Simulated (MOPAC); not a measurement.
# CHBrI2 (bromodiiodomethane): PM6-ORG

Aim: the vertical ionisation energy of CHBrI2 (bromodiiodomethane) at PM6-ORG, from 2 runs. 

The results are computed with MOPAC 23.2.5.

10 further runs of the same task are left out: 10 set aside as unsound or not needed.

### Step 1. The system as given

The species is CHBrI2 (5 atoms), meant as a singlet with charge 0. As SMILES, `BrC(I)I`. The shape was relaxed beforehand at PM6-ORG.

Bond lengths: Br1–C2 1.964 Å, C2–I3 2.178 Å, C2–I4 2.178 Å, C2–H5 1.107 Å. Angles: Br1–C2–I3 114.6°, Br1–C2–I4 114.6°, I3–C2–I4 108.9°, Br1–C2–H5 105.6°, I3–C2–H5 106.2°, I4–C2–H5 106.2°.

### Step 2. Vibrational wavenumbers at PM6-ORG

Contents of run.mop:

```
pm6-org force thermo threads=1 aux(precision=6)
frequencies of CHBrI2

Br    -0.720925 +1     0.414204 +1     1.824832 +1
C      0.046349 +1     0.130071 +1     0.039174 +1
I      1.507020 +1    -1.481551 +1    -0.075582 +1
I     -1.421602 +1    -0.132887 +1    -1.548298 +1
H      0.595450 +1     1.061105 +1    -0.199843 +1
```

Started as:

```sh
$ mopac run.mop
```

run.out:

```text
MOPAC v23.2.5
PM6-ORG CALCULATION RESULTS
[...]
           Empirical Formula: C H Br I2  =     5 atoms
      MOLECULAR POINT GROUP   :   Cs
[...]
 DIPOLE           X         Y         Z       TOTAL
 POINT-CHG.     0.136    -0.438    -0.879     0.991
 HYBRID         0.082     0.088     0.177     0.214
 SUM            0.219    -0.349    -0.702     0.814
          GRADIENT NORM =   0.04675
[...]
          ZERO POINT ENERGY      10.369 KCAL/MOL
[...]
 FREQUENCY            84.95         C 2 -- I 3         +15.8% (148.3%)     17.1%
[...]
 FREQUENCY           123.72         Br1 -- I 4         +18.4% ( 91.8%)     68.9%
[...]
 FREQUENCY           689.78         Br1 -- C 2         +28.0% (100.3%)     98.3%
[...]
 FREQUENCY          1071.41         C 2 -- H 5         +93.6% ( 99.8%)      0.0%
[...]
 FREQUENCY          1102.14         C 2 -- H 5         +94.5% ( 99.7%)      0.0%
[...]
 FREQUENCY          2882.69         C 2 -- H 5         +98.2% (100.0%)    100.0%
[...]
   TEMP. (K)   PARTITION FUNCTION   H.O.F.    ENTHALPY  HEAT CAPACITY ENTROPY
                                   KCAL/MOL   CAL/MOLE    CAL/K/MOL  CAL/K/MOL
 298.00  VIB.     0.1329D+02                  1618.4938     9.4436    10.5724
         ROT.     0.1876D+07                   888.2803     2.9808    31.6852
         INT.     0.2494D+08                  2506.7741    12.4244    42.2576
         TRA.     0.6242D+28                  1480.4672     4.9680    43.4221
         TOT.                       46.414    3987.2413    17.3924    85.6797
 200.00  VIB.     0.5190D+01                   799.3601     7.1924     7.2691
         ROT.     0.1031D+07                   596.1613     2.9808    30.4966
[...]
           FORCE CONSTANT IN CARTESIAN COORDINATES (Millidynes/A)
    ATOM   CHEMICAL       X               Y               Z
   NUMBER   SYMBOL  FORCE CONSTANT  FORCE CONSTANT  FORCE CONSTANT
      1      Br        3.250512        0.341232        0.289654
      2       C        3.525593        3.412086        4.675034
      3       I        0.667390        2.089728        0.171097
      4       I        0.666864        0.816764        1.444587
      5       H        0.955506        1.385466        3.614268
[...]
 * JOB ENDED NORMALLY *
[...]
```

Wall time 0.2 s (1 thread of Arm Neoverse N1, shared host).

### Step 3. The doublet cation: the energy at PM6-ORG

Contents of mol.mop:

```
PM6-ORG DISP DOUBLET 1SCF CHARGE=1 UHF AUX(PRECISION=9) THREADS=1
CHBrI2, PM6-ORG

Br -0.720925 1 0.414204 1 1.824832 1
C 0.046349 1 0.130071 1 0.039174 1
I 1.507020 1 -1.481551 1 -0.075582 1
I -1.421602 1 -0.132887 1 -1.548298 1
H 0.595450 1 1.061105 1 -0.199843 1
```

Started as:

```sh
$ mopac mol.mop
```

mol.out:

```text
MOPAC v23.2.5
PM6-ORG CALCULATION RESULTS
[...]
           Empirical Formula: C H Br I2  =     5 atoms
      MOLECULAR POINT GROUP   :   Cs
[...]
     SCF FIELD WAS ACHIEVED
[...]
                              SUM =        256.56492 KCAL/MOL = FINAL HEAT OF FORMATION
          TOTAL ENERGY            =       -856.40283 EV
          ELECTRONIC ENERGY       =      -2039.15107 EV
          CORE-CORE REPULSION     =       1182.74824 EV
          COSMO AREA              =        147.78 SQUARE ANGSTROMS
          COSMO VOLUME            =        146.26 CUBIC ANGSTROMS
          IONIZATION POTENTIAL    =         13.950155 EV
          ALPHA SOMO LUMO (EV)    =        -14.378 -7.069
          BETA  SOMO LUMO (EV)    =        -13.950 -8.804
          NO. OF ALPHA ELECTRONS  =         13
          NO. OF BETA  ELECTRONS  =         12
          MOLECULAR WEIGHT        =        346.7319         POINT GROUP:  Cs
[...]
                             CARTESIAN COORDINATES
   1   Br       -0.720925000     0.414204000     1.824832000
   2    C        0.046349000     0.130071000     0.039174000
   3    I        1.507020000    -1.481551000    -0.075582000
   4    I       -1.421602000    -0.132887000    -1.548298000
   5    H        0.595450000     1.061105000    -0.199843000
           Empirical Formula: C H Br I2  =     5 atoms
      MOLECULAR POINT GROUP   :   Cs
[...]
              NET ATOMIC CHARGES AND DIPOLE CONTRIBUTIONS
  ATOM NO.   TYPE          CHARGE      No. of ELECS.   s-Pop       p-Pop       d-Pop
    1         Br           0.119117        6.8809     1.98749     4.88740     0.00600
    2          C          -0.074842        4.0748     1.07548     2.99936
    3          I           0.549616        6.4504     1.91201     4.47076     0.06762
    4          I           0.248650        6.7514     1.90561     4.78652     0.05921
    5          H           0.157459        0.8425     0.84254
 DIPOLE           X         Y         Z       TOTAL
 POINT-CHG.     2.934    -0.734    -0.339     3.043
 HYBRID         0.046    -0.272    -0.191     0.336
 SUM            2.980    -1.006    -0.530     3.189
[...]
                    (S**2)  =    0.796135
[...]
 * JOB ENDED NORMALLY *
[...]
```

It took 0.1 s on 1 thread of Arm Neoverse N1, shared host.

### Step 4. Summary of results

Level: PM6-ORG.

| quantity | value |
| --- | --- |
| run 2, PM6-ORG: heat of formation | 46.4 kcal/mol |
| run 2, PM6-ORG: lowest harmonic wavenumber | 85 cm⁻¹ |
| run 2, PM6-ORG: highest harmonic wavenumber | 2883 cm⁻¹ |
| run 2, PM6-ORG: zero-point energy | 43.4 kJ/mol |
| doublet cation: total energy | -31.47222 Eh |
| doublet cation: HOMO energy (over α and β) | -13.95 eV |
| doublet cation: LUMO energy (over α and β) | -8.80 eV |
| doublet cation: dispersion energy | -67.85 kJ/mol |
| doublet cation: heat of formation | 256.6 kcal/mol |
| doublet cation: ⟨S²⟩ | 0.796 |
| vertical ionisation energy (to the doublet cation) | 9.113 eV |

The vertical ionisation energy comes to 9.11 eV (879 kJ/mol). All 9 modes (run 2, PM6-ORG) are real, so the shape is a minimum at this level.
